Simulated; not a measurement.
# F started on an O site in rocksalt CdO, 64 atoms, charge +1

Aim: let the atoms about the defect relax, then read the frontier levels by PBEsol and HSE06.

All numbers are computed with an electronic-structure code (PAW, plane waves).

**1. The system as built**

64 atoms (31 O, 1 F, 32 Cd); a = 9.381 Å, b = 9.381 Å, c = 9.381 Å, α = 90.00°, β = 90.00°, γ = 90.00°. All atoms were shaken off their sites by about 0.02 Å along each axis. Defect site 1: (0.250, 0.500, 0.500).

Steps to follow: (2) PBEsol relaxation at the single k point (¼, ¼, ¼), on 1 × NVIDIA GB300 Max-Q with 8 threads of Arm Neoverse-V2; (3) HSE06 single point at the single k point (¼, ¼, ¼), on 1 × NVIDIA GB300 Max-Q with 8 threads of Arm Neoverse-V2.

**2. Relaxation of the positions (PBEsol)**

The input, in.yaml:

```yaml
crystal:
  lattice:
    - [9.381147, 0.000000, 0.000000]
    - [0.000000, 9.381147, 0.000000]
    - [0.000000, 0.000000, 9.381147]
  atoms:
    - { symbol: O, position: [0.248265, 0.001072, 0.999956] }
    - { symbol: O, position: [0.250565, 0.998201, 0.498088] }
    - { symbol: O, position: [0.250480, 0.496723, 0.000460] }
    - { symbol: O, position: [0.750169, 0.003610, 0.999085] }
    - { symbol: O, position: [0.749572, 0.002124, 0.498390] }
    - { symbol: O, position: [0.748968, 0.498490, 0.997505] }
    - { symbol: O, position: [0.748919, 0.499143, 0.499554] }
    - { symbol: O, position: [0.002342, 0.250301, 0.000260] }
    - { symbol: O, position: [0.000391, 0.249280, 0.498186] }
    - { symbol: O, position: [0.997386, 0.752377, 0.000174] }
    - { symbol: O, position: [0.001260, 0.754333, 0.501775] }
    - { symbol: O, position: [0.497252, 0.251797, 0.004291] }
    - { symbol: O, position: [0.494257, 0.250149, 0.501032] }
    - { symbol: O, position: [0.502252, 0.750891, 0.000729] }
    - { symbol: O, position: [0.494485, 0.750410, 0.500828] }
    - { symbol: O, position: [0.996751, 0.001727, 0.253216] }
    - { symbol: O, position: [0.004149, 0.998985, 0.749363] }
    - { symbol: O, position: [0.995663, 0.496950, 0.251942] }
    - { symbol: O, position: [0.997471, 0.502576, 0.749804] }
    - { symbol: O, position: [0.503147, 0.000519, 0.250957] }
    - { symbol: O, position: [0.498274, 0.996819, 0.748987] }
    - { symbol: O, position: [0.500913, 0.499249, 0.248866] }
    - { symbol: O, position: [0.498049, 0.498822, 0.749077] }
    - { symbol: O, position: [0.249048, 0.251660, 0.246064] }
    - { symbol: O, position: [0.246284, 0.250656, 0.750483] }
    - { symbol: O, position: [0.250933, 0.745085, 0.248381] }
    - { symbol: O, position: [0.249033, 0.750080, 0.753641] }
    - { symbol: O, position: [0.749116, 0.250993, 0.249582] }
    - { symbol: O, position: [0.755175, 0.252076, 0.754487] }
    - { symbol: O, position: [0.746493, 0.750924, 0.247633] }
    - { symbol: O, position: [0.748597, 0.754737, 0.754168] }
    - { symbol: F, position: [0.250585, 0.499685, 0.500136] }
    - { symbol: Cd, position: [0.999510, 0.996460, 0.998525] }
    - { symbol: Cd, position: [0.002195, 0.998556, 0.496504] }
    - { symbol: Cd, position: [0.003490, 0.500561, 0.998772] }
    - { symbol: Cd, position: [0.998481, 0.499482, 0.501618] }
    - { symbol: Cd, position: [0.503372, 0.998836, 0.000780] }
    - { symbol: Cd, position: [0.498264, 0.996870, 0.499644] }
    - { symbol: Cd, position: [0.501678, 0.502252, 0.995951] }
    - { symbol: Cd, position: [0.502301, 0.503334, 0.503004] }
    - { symbol: Cd, position: [0.250496, 0.250662, 0.001996] }
    - { symbol: Cd, position: [0.252665, 0.247948, 0.498524] }
    - { symbol: Cd, position: [0.249359, 0.746234, 0.998034] }
    - { symbol: Cd, position: [0.250045, 0.746294, 0.498803] }
    - { symbol: Cd, position: [0.748041, 0.247205, 0.001399] }
    - { symbol: Cd, position: [0.754967, 0.248622, 0.498502] }
    - { symbol: Cd, position: [0.749382, 0.746143, 0.998786] }
    - { symbol: Cd, position: [0.749513, 0.745666, 0.498531] }
    - { symbol: Cd, position: [0.248662, 0.003086, 0.246776] }
    - { symbol: Cd, position: [0.251721, 0.998576, 0.747777] }
    - { symbol: Cd, position: [0.250216, 0.498766, 0.248201] }
    - { symbol: Cd, position: [0.251061, 0.499794, 0.748218] }
    - { symbol: Cd, position: [0.749259, 0.999921, 0.253219] }
    - { symbol: Cd, position: [0.751557, 0.001596, 0.749663] }
    - { symbol: Cd, position: [0.747544, 0.503077, 0.250742] }
    - { symbol: Cd, position: [0.750581, 0.501381, 0.751382] }
    - { symbol: Cd, position: [0.003189, 0.251846, 0.247806] }
    - { symbol: Cd, position: [0.003373, 0.250160, 0.746261] }
    - { symbol: Cd, position: [0.001256, 0.748711, 0.250235] }
    - { symbol: Cd, position: [0.002275, 0.750028, 0.750707] }
    - { symbol: Cd, position: [0.498623, 0.248396, 0.252314] }
    - { symbol: Cd, position: [0.499110, 0.248696, 0.752318] }
    - { symbol: Cd, position: [0.498060, 0.750738, 0.251728] }
    - { symbol: Cd, position: [0.501036, 0.747747, 0.747998] }
  symmetry: { detect: false }
kpoints:
  mp_grid: { grid: [1, 1, 1], shift: [0.25, 0.25, 0.25] }
hamiltonian:
  xc: pbesol
total_charge: 1
scf:
  occupations: { method: fermi_dirac, width: 0.01 }
relax:
  f_tol: 0.03
  max_steps: 80
  escape_saddle: false
  adjacent_minimum: "off"
output:
  forces: true
  eigenvalues: true
  populations: true
  charged_corrections: { epsilon: 21 }
```

Started as:

```sh
$ dft run in.yaml --threads 8 --pin off --max-ram 118750MiB --runs-dir r --events-out ev --progress --plain --backend cuda --devices 0,
```

Further steps of the session: HSE06 single point.

Before running it: what results should come out? Wanted: for each run, top filled to lowest empty.

The runs gave:

| level | time | top filled to lowest empty (eV) |
| --- | --- | --- |
| PBEsol, relaxation | 4.5 s (GPU) | 1.01 |
| HSE06 | 28 s (GPU) | 2.33 |

```
     quantity                             value
   relaxation  4 recorded steps, 0.70 eV gained
largest shift                     0.11 Å (Cd44)
```

**In words.** The relaxation lowers the energy by 0.70 eV; the largest shift is 0.11 Å (Cd44). At the same k points, PBEsol gives a spacing 1.32 eV smaller than the 2.33 eV of HSE06. In a defect cell this spacing can involve defect levels, so it need not be the gap.
